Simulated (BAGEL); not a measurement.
**AgH (SMILES [AgH]), run twice**

Aim: a structure relaxation of AgH at RI-MP2/x2c-SVPall (DKH2, density fitting with AutoAux).

The results are computed with BAGEL 1.2.2.

2 further runs of the same task are left out: 1 that didn't finish, 1 set aside as unsound or not needed.

## (1) The molecule

AgH: 2 atoms, total charge 0, spin state singlet. SMILES: `[AgH]`. All atoms were displaced at random from a relaxed shape. The run starts from this shape.

Bond lengths: Ag1–H2 1.634 Å.

## (2) First attempt

input.json

```json
{ "bagel" : [

{
  "title" : "molecule",
  "basis" : "x2c-svpall.json",
  "df_basis" : "x2c-svpall-autoaux.json",
  "angstrom" : true,
  "dkh" : true,
  "geometry" : [
    { "atom" : "Ag", "xyz" : [   -0.011359,    0.015351,   -0.012637 ] },
    { "atom" : "H", "xyz" : [    0.037180,   -0.008460,    1.620306 ] }
  ]
},
{
  "title" : "optimize",
  "internal" : false,
  "maxiter" : 40,
  "method" : [
    { "title" : "mp2", "ncore" : 14 }
  ]
}

]
```

On the command line:

```
$ BAGEL_NUM_THREADS=1 BAGEL input.json > input.out
```

Log:

```text
* using 1 threads per process
  ERROR: EXCEPTION RAISED:  Syntax error near line 24 of input.json.  Probably you forgot a comma or bracket.
```

Run time: 1.6 s. Hardware: 1 thread of Intel Xeon Platinum 8488C (Sapphire Rapids), shared host; peak memory 0.14 GiB.

## (3) What went wrong

The input was rejected.

The telling line is `ERROR: EXCEPTION RAISED:  Syntax error near line 24 of input.json.  Probably you forgot a comma or bracket.`. 

## (4) Try two

job.json

```json
{ "bagel" : [

{
  "title" : "molecule",
  "basis" : "x2c-svpall.json",
  "df_basis" : "x2c-svpall-autoaux.json",
  "angstrom" : true,
  "dkh" : true,
  "geometry" : [
    { "atom" : "Ag", "xyz" : [   -0.011359,    0.015351,   -0.012637 ] },
    { "atom" : "H", "xyz" : [    0.037180,   -0.008460,    1.620306 ] }
  ]
},
{
  "title" : "optimize",
  "opttype" : "energy",
  "internal" : false,
  "maxiter" : 40,
  "method" : [
    { "title" : "mp2", "ncore" : 14 }
  ]
}

]}
```

The basis set x2c-SVPall is read from a file made from the Basis Set Exchange's data (not shown).

On the command line:

```
$ BAGEL_NUM_THREADS=1 BAGEL job.json > job.out
```

Log:

```text
* using 1 threads per process

  ===============================================================
  ===============================================================

  *** Geometry ***

  { "atom" : "Ag", "xyz" : [     -0.021465,      0.029009,     -0.023880 ] },
  { "atom" : "H", "xyz" : [      0.070260,     -0.015987,      3.061935 ] },

  Number of auxiliary basis functions:      500

  Since a DF basis is specified, we compute 2- and 3-index integrals:
    o Being stored without compression. Storage requirement is 0.013 GB

  Number of basis functions:       58
  Number of electrons      :       48

    * METHOD: MOLECULE                             0.20

    * Use approximate Hessian for optimization

  *** RHF ***

  === Nuclear Repulsion ===
    15.2226429377

      * DIIS with orbital gradients will be used.

[... 6 lines left out ...]
    * SCF iteration converged.
[... 1 line left out ...]
    * Permanent dipole moment:
[... 6 lines left out ...]
      MP2 correlation energy:   -0.4761693796
[... 1 line left out ...]
    * Permanent dipole moment: MP2 unrelaxed
[... 10 lines left out ...]
    * Permanent dipole moment: MP2 relaxed
[... 2 lines left out ...]
  * Nuclear energy gradient

    o Atom   0
        x         -0.0002172238
        y          0.0001065601
        z         -0.0073078156
    o Atom   1
        x          0.0002172238
        y         -0.0001065600
        z          0.0073078156

  === Convergence status ===

                         Maximum     Tolerance   Converged?
  * Gradient            0.007308      0.000010           No
  * Displacement        0.007307      0.000040           No
  * Energy change   -5312.148181      0.000001           No

  *** Geometry optimization started ***
     iter         energy               grad rms       time

      1      -5312.14818108          0.00422148        2.71
      2      -5312.14827603          0.00327647        2.31
      3      -5312.14841163          0.00024777        2.27
      4      -5312.14841237          0.00001332        1.84
      5      -5312.14841237          0.00000003        1.75

  *** Geometry ***

  { "atom" : "Ag", "xyz" : [     -0.021427,      0.028990,     -0.022592 ] },
  { "atom" : "H", "xyz" : [      0.068460,     -0.015104,      3.001381 ] },

    * METHOD: OPTIMIZE                            10.88

  ===============================================================
```

Run time: 13 s. Hardware: 1 thread of Intel Xeon Platinum 8488C (Sapphire Rapids), shared host; peak memory 0.19 GiB.

Steps, from the record of the run:

```tsv
step	energy from the first frame kept (eV)	largest force (eV/Å)
0	0.0000	0.3760
1	-0.0026	0.2918
2	-0.0063	0.0221
3	-0.0063	0.0012
4	-0.0063	0.0000
```

After the run. Bond lengths: Ag1–H2 1.601 Å.

## (5) Outcome

Level: RI-MP2/x2c-SVPall (DKH2, density fitting with AutoAux).

| quantity | value |
| --- | --- |
| total energy at the end | -5312.14841 Eh |
| bond length | 1.601 Å |

In words: The optimisation took 5 steps and changed the energy by -0.006 eV.
